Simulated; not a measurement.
# Fe: a trial structure relaxed, part 2 of 2

Where does Fe go from the start given, iodine type (Cmce, No. 64)?

DFT PBEsol, scalar-relativistic, plane waves, PAW. The steps go on from the part before.

## Step 4: Relaxing cell and atoms

input.yaml

```yaml
crystal:
  lattice:
    - [-1.3959568268, 1.3959568268, 1.3959568268]
    - [1.3959568268, -1.3959568268, 1.3959568268]
    - [1.3959568268, 1.3959568268, -1.3959568268]
  atoms:
    - { symbol: Fe, position: [0.0, 0.0, 0.0], spin: 2.43 }
basis:
  ecutwfc: 420
kpoints:
  mp_grid: { grid: [28, 28, 28] }
hamiltonian:
  xc: pbesol
scf:
  occupations: { method: gaussian, width: 0.1 }
output:
  forces: true
  stress: true
  eigenvalues: true
  populations: true
magnetization:
  spin_polarized: true
relax:
  adjacent_minimum: "off"
  f_tol: 0.01
  max_steps: 80
  cell: { stress_tol: 0.05 }
```

The log of the run:

```text
Warning: RAYON_NUM_THREADS=1 ignored (pool sized by the plan → 1); use --threads N
Engine: dft, x86_64-unknown-linux-gnu
Pseudopotentials: kind: paw
Pseudopotential: Fe, paw, valence charge 16, recommended cutoff 420 eV (normal), Fe.paw
Functional definition: PBEsol
  exchange = pbesol_x
  correlation = pbesol_c
Crystal: 1 atoms, lattice volume = 10.881 Å³
Basis set: ecut = 420 eV, 201 PW (Γ), exchange–correlation on 36×36×36 points (8 copies of the dense FFT grid, shifted against one another)
Bands: 14, of which v1, the nominal top of the filled ones, is band 8 counted from 1 (7 counted from 0)
Symmetry: 48 space group operations
Space group: Im-3m (ITA 229), of the structure as read, at distance tolerance 2.2e-5 Å
Magnetic group: BNS 229.140 (UNI 1642), of the structure as read, at distance tolerance 2.2e-5 Å
k-points: 624 of 21952
Non-local potential: Fe, projectors of the file, l = 0: 3, l = 1: 2, l = 2: 3, l = 3: 1
PAW form: soft (Blöchl's): semilocal exchange-correlation on the pseudo side does not see the compensation charge
PAW frozen core: Fe, regenerated for the run's functional, and the local potential with it (the file was generated under x = pbe(κ = 0.804, μ = 0.2195149727645171), c = pbe(β = 0.06672455060314922))
PAW one-centre angular grid: Fe, 590 points (default); XC on 64 Gauss nodes
Initial density: superposition of atomic densities (chi_scale 0.1, normalization cell)
Starting moments: Σ|m| = 2.43 μB on 1 of 1 site
Initial wavefunctions: pseudopotential atomic-orbital guess
Functional: x = pbesol(κ = 0.804, μ = 0.12345679012345678), c = pbesol(β = 0.046)
SCF iter   1: F=—  HF=-4449.056120 eV  |F-HF|=—  |Δ(HF+E_count)|=         —  Δρ=9.46e-2 (↑8.65e-2 ↓9.46e-2)  dr2=2.15e0  dr2_m=6.72e-2  M=2.129 μB ∫|m|=2.158 μB  β_m=0.30  ethr=3.10e-3  ⟨swp⟩=4.8  Hψ=84339  notcnv=0
Mixer restart at iter 1: flushing history
preconditioner: auto → none  [metal: Δε(μ)=0.002 eV  Ē_g=14.956 eV  σ=0.100 eV  W_gap=0.01  n_scr=0 (ndim 8)  ℏωp=31.8 eV  f_vac=0.000  D(μ)=0.71/eV (n_scr^D=12)]
SCF iter   2: F=—  HF=-4448.172343 eV  |F-HF|=—  |Δ(HF+E_count)|=   8.84e-1  Δρ=3.51e-2 (↑3.51e-2 ↓2.15e-2)  dr2=3.18e-2  dr2_m=6.60e-2  M=2.191 μB ∫|m|=2.244 μB  β_m=0.29  ethr=3.10e-3  ⟨swp⟩=3.5  Hψ=44386  notcnv=0  defer=1526
SCF iter   3: F=—  HF=-4448.420990 eV  |F-HF|=—  |Δ(HF+E_count)|=         —  Δρ=1.75e-2 (↑1.57e-2 ↓1.75e-2)  dr2=3.13e-3  dr2_m=2.48e-2  M=2.134 μB ∫|m|=2.190 μB  β_m=0.29  ethr=1.99e-4  ⟨swp⟩=2.6  Hψ=35168  notcnv=0  defer=1530
Mixer restart at iter 3: flushing history
SCF iter   4: F=—  HF=-4448.583202 eV  |F-HF|=—  |Δ(HF+E_count)|=   1.62e-1  Δρ=1.27e-2 (↑1.21e-2 ↓1.27e-2)  dr2=3.37e-3  dr2_m=1.34e-2  M=2.127 μB ∫|m|=2.189 μB  β_m=0.61  ethr=1.96e-5  ⟨swp⟩=2.0  Hψ=32581  notcnv=0  defer=1530
SCF iter   5: F=—  HF=-4448.837546 eV  |F-HF|=—  |Δ(HF+E_count)|=   2.54e-1  Δρ=2.51e-3 (↑2.33e-3 ↓2.51e-3)  dr2=8.35e-4  dr2_m=2.37e-4  M=2.104 μB ∫|m|=2.184 μB  β_m=0.78  ethr=1.96e-5  ⟨swp⟩=2.3  Hψ=34251  notcnv=0  defer=1530
SCF iter   6: F=—  HF=-4448.849628 eV  |F-HF|=—  |Δ(HF+E_count)|=   1.21e-2  Δρ=6.47e-3 (↑6.47e-3 ↓2.41e-3)  dr2=5.75e-3  dr2_m=4.19e-4  M=2.111 μB ∫|m|=2.195 μB  β_m=0.54  ethr=5.22e-6  ⟨swp⟩=2.5  Hψ=32943  notcnv=0  defer=1519  recentre
SCF iter   7: F=—  HF=-4448.849979 eV  |F-HF|=—  |Δ(HF+E_count)|=   3.52e-4  Δρ=3.55e-4 (↑3.55e-4 ↓2.02e-4)  dr2=2.17e-5  dr2_m=2.02e-6  M=2.101 μB ∫|m|=2.186 μB  β_m=0.69  ethr=5.22e-6  ⟨swp⟩=2.0  Hψ=30481  notcnv=0  defer=1519
SCF iter   8: F=—  HF=-4448.850100 eV  |F-HF|=—  |Δ(HF+E_count)|=   1.21e-4  Δρ=1.56e-4 (↑1.56e-4 ↓5.98e-5)  dr2=3.49e-6  dr2_m=4.00e-7  M=2.101 μB ∫|m|=2.186 μB  β_m=0.85  ethr=1.36e-7  ⟨swp⟩=2.1  Hψ=24138  notcnv=0  defer=1517
SCF iter   9: F=—  HF=-4448.850113 eV  |F-HF|=—  |Δ(HF+E_count)|=   1.25e-5  Δρ=5.30e-5 (↑5.30e-5 ↓9.08e-6)  dr2=2.43e-7  dr2_m=5.97e-8  M=2.101 μB ∫|m|=2.186 μB  β_m=0.92  ethr=2.18e-8  ⟨swp⟩=2.1  Hψ=22973  notcnv=0  defer=1517
SCF iter  10: F=—  HF=-4448.850113 eV  |F-HF|=—  |Δ(HF+E_count)|=   7.38e-9  Δρ=4.33e-6 (↑4.33e-6 ↓1.34e-6)  dr2=2.12e-9  dr2_m=3.85e-10  M=2.101 μB ∫|m|=2.186 μB  β_m=0.89  ethr=1.52e-9  ⟨swp⟩=2.6  Hψ=25525  notcnv=0  defer=1517
SCF iter  11: F=-4448.850113 eV  HF=-4448.850113 eV  |F-HF|=4.87e-10  |Δ(HF+E_count)|=  3.13e-10  Δρ=1.61e-6 (↑1.61e-6 ↓1.18e-6)  dr2=5.74e-10  dr2_m=5.20e-12  M=2.101 μB ∫|m|=2.186 μB  ethr=1.33e-11  ⟨swp⟩=4.7  Hψ=64129  notcnv=0
the search or the solves at the SCF's close seem to have found levels that the self-consistency loop had missed (the run counts 1). By its estimate they hold under 1e-12 electrons; where the run keeps them, the occupations were computed again with them
SCF 1 converged in 11 iterations: F = -4448.850113 eV  dr2 = 5.74e-10
relax step   1: F+E_penalty+E_count = -4448.85011300 eV  Δ(F+E_penalty+E_count) = +0.000e0 eV  max|allowed force component| = 0.000e0 eV/Å  Δτ_max = 0.0000 Å  P = -1.268 GPa  Ω = 10.881 Å³  (11 SCF iters, dr2 threshold 1.00e-7 eV, accepted)
Crystal: 1 atoms, lattice volume = 10.847 Å³
Initial density: handed on by an earlier stage of this run
Starting moments: Σ|m| = 2.43 μB on 1 of 1 site; this step starts from the density that it was given
Initial wavefunctions: those handed on with the density
iter 1 solved again at ethr=9.98e-7 eV; its pass at ethr=3.10e-3 eV (dr2=1.60e-4 eV) is discarded
SCF iter   1: F=—  HF=-4448.850371 eV  |F-HF|=—  |Δ(HF+E_count)|=         —  Δρ=1.54e-3 (↑1.54e-3 ↓3.46e-4)  dr2=1.56e-4  dr2_m=7.22e-5  M=2.095 μB ∫|m|=2.179 μB  β_m=0.65  ethr=9.98e-7  ⟨swp⟩=1.8  Hψ=101745  notcnv=0
preconditioner: auto → none  [metal: Δε(μ)=0.012 eV  Ē_g=15.493 eV  σ=0.100 eV  W_gap=0.07  n_scr=0 (ndim 8)  ℏωp=31.9 eV  f_vac=0.000  D(μ)=0.91/eV (n_scr^D=12)]
SCF iter   2: F=—  HF=-4448.850366 eV  |F-HF|=—  |Δ(HF+E_count)|=   5.66e-6  Δρ=1.15e-3 (↑1.15e-3 ↓6.49e-4)  dr2=2.01e-4  dr2_m=6.49e-6  M=2.098 μB ∫|m|=2.183 μB  β_m=0.33  ethr=9.74e-7  ⟨swp⟩=2.1  Hψ=26612  notcnv=0
SCF iter   3: F=—  HF=-4448.850310 eV  |F-HF|=—  |Δ(HF+E_count)|=   5.59e-5  Δρ=2.63e-4 (↑2.15e-4 ↓2.63e-4)  dr2=2.77e-7  dr2_m=5.45e-6  M=2.096 μB ∫|m|=2.181 μB  β_m=0.59  ethr=9.74e-7  ⟨swp⟩=2.4  Hψ=24460  notcnv=0
SCF iter   4: F=—  HF=-4448.850329 eV  |F-HF|=—  |Δ(HF+E_count)|=   1.90e-5  Δρ=7.06e-5 (↑5.23e-5 ↓7.06e-5)  dr2=1.31e-6  dr2_m=1.42e-8  M=2.096 μB ∫|m|=2.181 μB  β_m=0.79  ethr=1.73e-9  ⟨swp⟩=2.1  Hψ=27905  notcnv=0
SCF iter   5: F=—  HF=-4448.850334 eV  |F-HF|=—  |Δ(HF+E_count)|=   4.88e-6  Δρ=2.12e-5 (↑2.12e-5 ↓1.44e-5)  dr2=8.22e-8  dr2_m=2.85e-9  M=2.096 μB ∫|m|=2.181 μB  β_m=0.85  ethr=1.73e-9  ⟨swp⟩=2.0  Hψ=27571  notcnv=0
SCF iter   6: F=—  HF=-4448.850334 eV  |F-HF|=—  |Δ(HF+E_count)|=   2.79e-7  Δρ=1.01e-5 (↑1.01e-5 ↓5.43e-6)  dr2=1.69e-8  dr2_m=1.03e-9  M=2.096 μB ∫|m|=2.181 μB  β_m=0.92  ethr=5.14e-10  ⟨swp⟩=2.2  Hψ=23998  notcnv=0
SCF iter   7: F=-4448.850334 eV  HF=-4448.850334 eV  |F-HF|=8.04e-10  |Δ(HF+E_count)|=   4.86e-8  Δρ=2.20e-6 (↑2.20e-6 ↓1.40e-6)  dr2=1.02e-9  dr2_m=2.50e-11  M=2.096 μB ∫|m|=2.181 μB  ethr=1.05e-10  ⟨swp⟩=1.9  Hψ=53946  notcnv=0
SCF 2 converged in 7 iterations: F = -4448.850334 eV  dr2 = 1.02e-9
relax step   2: F+E_penalty+E_count = -4448.85033404 eV  Δ(F+E_penalty+E_count) = -2.210e-4 eV  max|allowed force component| = 0.000e0 eV/Å  Δτ_max = 0.0000 Å  P = -0.557 GPa  Ω = 10.847 Å³  energy of the carried Pulay correction = +2.372e-5 eV  (7 SCF iters, dr2 threshold 1.00e-7 eV, accepted)
Crystal: 1 atoms, lattice volume = 10.820 Å³
iter 1 solved again at ethr=6.07e-7 eV; its pass at ethr=3.10e-3 eV (dr2=9.72e-5 eV) is discarded
SCF iter   1: F=—  HF=-4448.850420 eV  |F-HF|=—  |Δ(HF+E_count)|=         —  Δρ=1.20e-3 (↑1.20e-3 ↓2.66e-4)  dr2=9.48e-5  dr2_m=4.30e-5  M=2.091 μB ∫|m|=2.175 μB  β_m=0.65  ethr=6.07e-7  ⟨swp⟩=1.8  Hψ=101887  notcnv=0
preconditioner: auto → none  [metal: Δε(μ)=0.005 eV  Ē_g=15.521 eV  σ=0.100 eV  W_gap=0.03  n_scr=0 (ndim 8)  ℏωp=31.9 eV  f_vac=0.000  D(μ)=0.91/eV (n_scr^D=12)]
SCF iter   2: F=—  HF=-4448.850418 eV  |F-HF|=—  |Δ(HF+E_count)|=   2.47e-6  Δρ=9.02e-4 (↑9.02e-4 ↓5.09e-4)  dr2=1.23e-4  dr2_m=3.91e-6  M=2.094 μB ∫|m|=2.178 μB  β_m=0.33  ethr=5.92e-7  ⟨swp⟩=2.1  Hψ=26613  notcnv=0
SCF iter   3: F=—  HF=-4448.850384 eV  |F-HF|=—  |Δ(HF+E_count)|=   3.41e-5  Δρ=2.04e-4 (↑1.65e-4 ↓2.04e-4)  dr2=1.76e-7  dr2_m=3.24e-6  M=2.092 μB ∫|m|=2.177 μB  β_m=0.59  ethr=5.92e-7  ⟨swp⟩=2.4  Hψ=24478  notcnv=0
SCF iter   4: F=—  HF=-4448.850396 eV  |F-HF|=—  |Δ(HF+E_count)|=   1.20e-5  Δρ=5.56e-5 (↑4.10e-5 ↓5.56e-5)  dr2=8.03e-7  dr2_m=9.01e-9  M=2.092 μB ∫|m|=2.177 μB  β_m=0.79  ethr=1.10e-9  ⟨swp⟩=2.1  Hψ=27908  notcnv=0
SCF iter   5: F=—  HF=-4448.850399 eV  |F-HF|=—  |Δ(HF+E_count)|=   3.04e-6  Δρ=1.66e-5 (↑1.66e-5 ↓1.11e-5)  dr2=4.88e-8  dr2_m=1.87e-9  M=2.092 μB ∫|m|=2.176 μB  β_m=0.84  ethr=1.10e-9  ⟨swp⟩=2.0  Hψ=27564  notcnv=0
SCF iter   6: F=—  HF=-4448.850399 eV  |F-HF|=—  |Δ(HF+E_count)|=   1.63e-7  Δρ=7.96e-6 (↑7.96e-6 ↓4.33e-6)  dr2=1.05e-8  dr2_m=6.27e-10  M=2.092 μB ∫|m|=2.176 μB  β_m=0.92  ethr=3.05e-10  ⟨swp⟩=2.3  Hψ=24068  notcnv=0
SCF iter   7: F=-4448.850399 eV  HF=-4448.850399 eV  |F-HF|=4.48e-10  |Δ(HF+E_count)|=   3.08e-8  Δρ=1.64e-6 (↑1.64e-6 ↓1.06e-6)  dr2=5.74e-10  dr2_m=1.35e-11  M=2.092 μB ∫|m|=2.176 μB  ethr=6.58e-11  ⟨swp⟩=1.7  Hψ=52351  notcnv=0
SCF 3 converged in 7 iterations: F = -4448.850399 eV  dr2 = 5.74e-10
relax step   3: F+E_penalty+E_count = -4448.85039903 eV  Δ(F+E_penalty+E_count) = -6.498e-5 eV  max|allowed force component| = 0.000e0 eV/Å  Δτ_max = 0.0000 Å  P = +0.007 GPa  Ω = 10.820 Å³  energy of the carried Pulay correction = +4.226e-5 eV  (7 SCF iters, dr2 threshold 1.00e-7 eV, accepted)
Initial wavefunctions: pseudopotential atomic-orbital guess (no wavefunctions were taken with the density)
iter 1 solved again at ethr=2.29e-9 eV; its pass at ethr=3.10e-3 eV (dr2=3.67e-7 eV) is discarded
SCF iter   1: F=—  HF=-4448.850358 eV  |F-HF|=—  |Δ(HF+E_count)|=         —  Δρ=1.40e-5 (↑1.40e-5 ↓1.02e-5)  dr2=3.02e-8  dr2_m=9.83e-10  M=2.092 μB ∫|m|=2.176 μB  β_m=0.65  ethr=2.29e-9  ⟨swp⟩=3.2  Hψ=138250  notcnv=0
preconditioner: auto → none  [metal: Δε(μ)=0.003 eV  Ē_g=15.524 eV  σ=0.100 eV  W_gap=0.02  n_scr=0 (ndim 8)  ℏωp=31.9 eV  f_vac=0.000  D(μ)=0.91/eV (n_scr^D=12)]
SCF iter   2: F=—  HF=-4448.850358 eV  |F-HF|=—  |Δ(HF+E_count)|=   2.09e-8  Δρ=1.34e-5 (↑1.34e-5 ↓3.84e-6)  dr2=1.89e-8  dr2_m=2.72e-9  M=2.092 μB ∫|m|=2.176 μB  β_m=0.37  ethr=1.89e-10  ⟨swp⟩=2.6  Hψ=25870  notcnv=0
SCF iter   3: F=—  HF=-4448.850358 eV  |F-HF|=—  |Δ(HF+E_count)|=   5.07e-9  Δρ=2.78e-6 (↑1.80e-6 ↓2.78e-6)  dr2=5.27e-10  dr2_m=6.84e-11  M=2.092 μB ∫|m|=2.176 μB  β_m=0.49  ethr=1.18e-10  ⟨swp⟩=2.4  Hψ=24370  notcnv=0
SCF iter   4: F=—  HF=-4448.850358 eV  |F-HF|=—  |Δ(HF+E_count)|=   3.00e-9  Δρ=8.76e-7 (↑8.76e-7 ↓5.63e-7)  dr2=1.53e-10  dr2_m=9.33e-12  M=2.092 μB ∫|m|=2.176 μB  β_m=0.74  ethr=3.29e-12  ⟨swp⟩=2.4  Hψ=26878  notcnv=0
SCF iter   5: F=—  HF=-4448.850358 eV  |F-HF|=—  |Δ(HF+E_count)|=   1.56e-9  Δρ=5.40e-7 (↑5.40e-7 ↓2.87e-7)  dr2=5.29e-11  dr2_m=2.25e-12  M=2.092 μB ∫|m|=2.176 μB  β_m=0.87  ethr=1.00e-12  ⟨swp⟩=2.3  Hψ=25072  notcnv=0
SCF iter   6: F=—  HF=-4448.850358 eV  |F-HF|=—  |Δ(HF+E_count)|=  2.50e-10  Δρ=1.43e-7 (↑1.43e-7 ↓1.12e-7)  dr2=5.15e-12  dr2_m=7.97e-14  M=2.092 μB ∫|m|=2.176 μB  β_m=0.94  ethr=1.00e-12  ⟨swp⟩=2.3  Hψ=23179  notcnv=0
SCF iter   7: F=-4448.850358 eV  HF=-4448.850358 eV  |F-HF|=6.37e-12  |Δ(HF+E_count)|=  2.00e-11  Δρ=1.94e-7 (↑1.94e-7 ↓1.19e-7)  dr2=7.24e-12  dr2_m=1.63e-13  M=2.092 μB ∫|m|=2.176 μB  ethr=1.00e-12  ⟨swp⟩=4.0  Hψ=66155  notcnv=0
SCF 4 converged in 7 iterations: F = -4448.850358 eV  dr2 = 7.24e-12
relax step   4: F+E_penalty+E_count = -4448.85035830 eV  Δ(F+E_penalty+E_count) = +4.073e-5 eV  max|allowed force component| = 0.000e0 eV/Å  Δτ_max = 0.0000 Å  P = +0.001 GPa  Ω = 10.820 Å³  stress off target by 1.45e-3 GPa  SCF on the basis re-selected at this cell (its energy is not comparable with the rows above)  (7 SCF iters)
basis re-selected at this cell: Δ(F+E_penalty+E_count) = +4.073e-5 eV, ΔP = -0.005 GPa vs the last step (what re-selecting the basis moved, of the pressure what is left beyond the Pulay correction that the steps carried, after the strain that the cell walked since its last selection, with what the two solves' SCF thresholds leave and, on support functions, any second-order correction that the steps lacked; it is no measure of the basis error at this ecutwfc). This SCF's stress stands 1.45e-3 GPa from its target on what of the cell is left free (relax.cell.stress_tol is 5.00e-2 GPa) and its largest allowed force component is 0.00e0 eV/Å (relax.f_tol is 1.00e-2 eV/Å): within both
SCF converged after 7 iterations
Magnetization: 2.0921 μB (9.0461 up, 6.9539 down)
Absolute magnetization: 2.1765 μB (∫|ρ↑−ρ↓|, with the PAW one-centre terms)
Spin contamination: 0.0281 ħ² per cell (⟨S²⟩ above its minimum at these occupations)
Per-site moments (μB) at R_I (Å): [(2.1186431113485806, 0.9954863985814427)]
Free energy (F): -4448.850358 eV
Harris-Foulkes:  -4448.850358 eV  (|F-HF|=6.37e-12)
Internal energy: -4448.845813 eV  (E = F + TS)
E sigma→0 (E₀):  -4448.848086 eV
Entropy (-TS):   -0.004545 eV (-4.545 meV/atom)
Fermi energy:    19.555327 eV
--- Per-component energies (eV) ---
  E_band       = -196.231152
  E_kinetic    = 352.240127
  E_local      = -2003.367053  (includes V_loc(G=0)·N_el)
  E_nonlocal   = 218.958200
  E_hartree    = 842.472400
  E_xc         = -117.741647
  E_vxc        = -152.261886  (∫ρ·V_xc dr)
  E_paw        = -1334.505527  (= ΣΔE_a)
  E_vpaw       = -296.745966  (= ΣTr[D̂ρ^β])
  E_aug_tail   = 0.000783  (compensation charges beyond the density's cutoff)
  E_ewald      = -2407.082298
  E_core_change = 0.179202  (= ΣΔE_core)
  E_smearing   = -0.004545  (= −TS)
  E_closure    = 0.000000  (closes the sum)
  Σ components = -4448.850358   (vs F -4448.850358, Δ=0.00e0)
--- Forces (eV/Å), atoms counted from 1 ---
  atom   1  Fe    -0.00000000     0.00000000     0.00000000
  max |Σ_I F_I| component: 7.40e-32 eV/Å
--- Stress (GPa, compression-positive) ---
        0.001454      -0.000000      -0.000000
       -0.000000       0.001454      -0.000000
       -0.000000       0.000000       0.001454
  P = ⅓ Tr σ = 0.0015 GPa (0.015 kbar)
--- Band table (eV; the first three rows and the last of 1248) ---
  k-point 0 ↑: bands = ["-68.3055", "-34.1825", "-34.1825", "-34.1825", "10.6171", "17.1181", "17.1181", "17.1181", "18.4891", "18.4891", "44.1960", "44.1960", "44.1960", "50.0519"]
  k-point 1 ↑: bands = ["-68.3043", "-34.1889", "-34.1846", "-34.1825", "10.6725", "17.1019", "17.1170", "17.1491", "18.4721", "18.4904", "43.8875", "44.1410", "44.1798", "49.7970"]
  k-point 2 ↑: bands = ["-68.3006", "-34.2076", "-34.1907", "-34.1825", "10.8375", "17.0545", "17.1115", "17.2413", "18.4258", "18.4943", "43.0606", "43.9515", "44.1344", "49.3400"]
  k-point 623 ↓: bands = ["-65.6348", "-32.1175", "-32.1175", "-32.1175", "16.0599", "16.0599", "21.8686", "21.8686", "21.8686", "29.9564", "29.9564", "29.9564", "36.7741", "36.7741"]
--- Relaxed structure (3 steps of the walk, 3 accepted, 1 SCFs on fresh bases) ---
  F+E_penalty+E_count = -4448.85035830 eV   max|allowed force component| = 0.000e0 eV/Å   (the final SCF, on the basis selected at the relaxed cell)
  cell:  # Å, volume = 10.8196 Å³
    - [-1.3933196125954108, 1.3933196125954108, 1.3933196125954108]
    - [1.3933196125954108, -1.3933196125954108, 1.3933196125954108]
    - [1.3933196125954108, 1.3933196125954108, -1.3933196125954108]
  atoms:
    - { symbol: Fe, position: [0.0, 0.0, 0.0] }
--- Löwdin populations: 1 site ---
  site symbol       q [e]    m [muB]
     0     Fe     15.7828     2.1496
  spilling = 0.013576 (of n_electrons = 16.000000)
```

Wall time 36 s (1 thread of an x86-64 CPU, shared host); peak memory 0.59 GiB.

The steps of the relaxation:

```
step  E - E(step 1) (eV/cell)  largest force component (eV/Å)  pressure (GPa)  volume (Å³)
   1                   0.0000                          0.0000           -1.27        10.88
   2                  -0.0002                          0.0000           -0.56        10.85
   3                  -0.0003                          0.0000            0.01        10.82
   4                  -0.0002                          0.0000            0.00        10.82
```

Step 1 is the start. Step 4 repeats the geometry before it on a plane-wave basis chosen anew for that cell, so its energy need not be comparable with the rows above.

Lengths and angles in the start's conventional setting:

|  | before | after | change |
| --- | --- | --- | --- |
| a (Å) | 2.792 | 2.787 | -0.2 % |
| b (Å) | 2.792 | 2.787 | -0.2 % |
| c (Å) | 2.792 | 2.787 | -0.2 % |
| volume (Å³/atom) | 10.88 | 10.82 | -0.6 % |
| shortest distance (Å) | 2.418 | 2.413 | -0.2 % |
| space group (0.01 Å) | Im-3m | Im-3m | same |

Forces and stress were held to the start's 48 operations: a distortion of lower symmetry was not tested.

Site by site:

```tsv
atom	moment in the atom's sphere (μB)	Löwdin electrons
Fe1	2.12	15.78
```

The Löwdin counts miss 0.22 of the 16 electrons, which the atomic orbitals do not span, so they are no charges.

## Step 5: Results

The summary covers parts 1 to 2. Changes of volume or cell count from the first structure of part 1.

```
           quantity                                                                      value
cell (conventional)  a = 2.787 Å, b = 2.787 Å, c = 2.787 Å, α = 90.00°, β = 90.00°, γ = 90.00°
        space group                                                            Im-3m (No. 229)
             volume                                                              10.82 Å³/atom
    gap on the mesh                                                               none (metal)
     largest moment                                                                    2.12 μB
```

In words: The structure ended in another space group than at the start: Cmce to Im-3m.
